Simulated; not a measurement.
**CH₉NOSi (built from SMILES CN.O[SiH3]): search for a transition state**

Is there a first-order saddle for this four-centre ligand exchange, which should form Si1–N7, O2–H6 and break Si1–O2, H6–N7, and which two structures does it connect?

Method: PBE0-D4, def2-SVP first, then def2-TZVP; program: unnamed code, Gaussian basis.

31 further runs of the same task are left out: 31 set aside as unsound or not needed.

## Step 1: Starting geometry

The guess: 13 atoms, charge 0, spin multiplicity 1.

Atoms are counted from 1 here; the program's logs count them from 0.

Bond lengths: Si1–H3 1.452 Å, Si1–H4 1.458 Å, Si1–H5 1.491 Å, O2–H9 0.956 Å, N7–C8 1.439 Å, N7–H10 1.010 Å, C8–H11 1.095 Å, C8–H12 1.088 Å, C8–H13 1.096 Å. Angles: H3–Si1–H4 130.0°, H3–Si1–H5 102.4°, H4–Si1–H5 101.9°, C8–N7–H10 111.7°, N7–C8–H11 111.4°, N7–C8–H12 108.5°, N7–C8–H13 111.9°, H11–C8–H12 108.5°, H11–C8–H13 108.2°, H12–C8–H13 108.1°.

As a file:

```xyz
13

Si   -1.3169    0.4609    0.3664
O    -0.7817   -1.3697    1.1721
H    -2.1292   -0.3827   -0.4922
H    -1.5583    0.9216    1.7290
H    -1.2768    1.7446   -0.3905
H     0.3485   -0.9584    0.7394
N     0.7664    0.1514    0.1161
C     1.2506    0.0560   -1.2360
H    -0.7491   -1.4695    2.1225
H     1.3300    0.7792    0.6722
H     2.3012   -0.2525   -1.2638
H     0.6574   -0.6885   -1.7636
H     1.1581    1.0076   -1.7717
```

Distances that are to change: Si1–N7 2.12 Å, O2–H6 1.28 Å, Si1–O2 2.07 Å, H6–N7 1.34 Å.

## Step 2: Relaxing the guess with the reacting distances held

The input, hold/in.yaml:

```yaml
crystal:
  periodic: [false, false, false]
  atoms:
    - {symbol: Si, position_ang: [-1.316900, 0.460900, 0.366400]}
    - {symbol: O, position_ang: [-0.781700, -1.369700, 1.172100]}
    - {symbol: H, position_ang: [-2.129200, -0.382700, -0.492200]}
    - {symbol: H, position_ang: [-1.558300, 0.921600, 1.729000]}
    - {symbol: H, position_ang: [-1.276800, 1.744600, -0.390500]}
    - {symbol: H, position_ang: [0.348500, -0.958400, 0.739400]}
    - {symbol: N, position_ang: [0.766400, 0.151400, 0.116100]}
    - {symbol: C, position_ang: [1.250600, 0.056000, -1.236000]}
    - {symbol: H, position_ang: [-0.749100, -1.469500, 2.122500]}
    - {symbol: H, position_ang: [1.330000, 0.779200, 0.672200]}
    - {symbol: H, position_ang: [2.301200, -0.252500, -1.263800]}
    - {symbol: H, position_ang: [0.657400, -0.688500, -1.763600]}
    - {symbol: H, position_ang: [1.158100, 1.007600, -1.771700]}
basis:
  gaussian: {orbitals: def2-SVP}
hamiltonian: {xc: pbe0, dispersion: d4}
relax: {f_tol: 0.08, max_steps: 120, escape_saddle: false, constraints: [{distance: [0, 6]}, {distance: [1, 5]}, {distance: [0, 1]}, {distance: [5, 6]}]}
```

No record of the launch command was kept for these runs.

After this run come: Force constants to start from; Saddle search in the small basis; Saddle search in triple zeta; Checking the order of the point; Relaxing after a step of 0.30 Å one way along the mode; Relaxing after a step of 0.30 Å the other way along the mode.

Before running it: what results should come out? Wanted: imaginary mode; barrier from the start side; barrier from the end side; energy of the step; pairs that change; zero-point energy at the saddle.

As calculated:

| quantity | value |
| --- | --- |
| imaginary mode | 1074i cm⁻¹ |
| barrier from the start side | 128.8 kJ/mol |
| barrier from the end side | 87.2 kJ/mol |
| energy of the step | +41.6 kJ/mol |
| pairs that change | Si1–N7 formed, O2–H6 formed, Si1–O2 broken, H6–N7 broken |
| zero-point energy at the saddle | 2.773 eV |

What this shows: The point has a single imaginary mode (1074i cm⁻¹), as a transition state must. The two relaxations end on the structures that were planned. At PBE0-D4/def2-TZVP the electronic barrier is 128.8 kJ/mol, about 52 kT at 298 K, and the step runs 41.6 kJ/mol uphill. The barrier is thin enough for tunnelling; the leading (Wigner) term alone is a factor of 2.1 at 298 K. A step off the saddle overshot and began above it in energy, so the link to its end is likely but not proven. Lower complexes than these ends may exist.

Time and hardware: 136 of the runs behind this (inputs of 3 to 13 atoms) needed 0.2 s to 3 min of wall time each (median 2.6 s), on 4 threads (processor not recorded). Among them: PBE0-D4/def2-TZVPP (7 runs, 3 to 13 atoms), 0.25 to 3 s each; PBE0-D4/def2-TZVP relaxation (4 runs, 3 to 10 atoms), 0.81 to 15 s each; PBE0-D4/def2-SVP (2 runs, 13 atoms), 9.6 to 74 s each; PBE0-D4/def2-TZVP vibrational analysis (7 runs, 3 to 13 atoms), 1.2 s to 2.6 min each; PBE0-D4/def2-TZVP (2 runs, 13 atoms), 56 s to 3 min each. This isn't a like-for-like benchmark. The program was a development build.
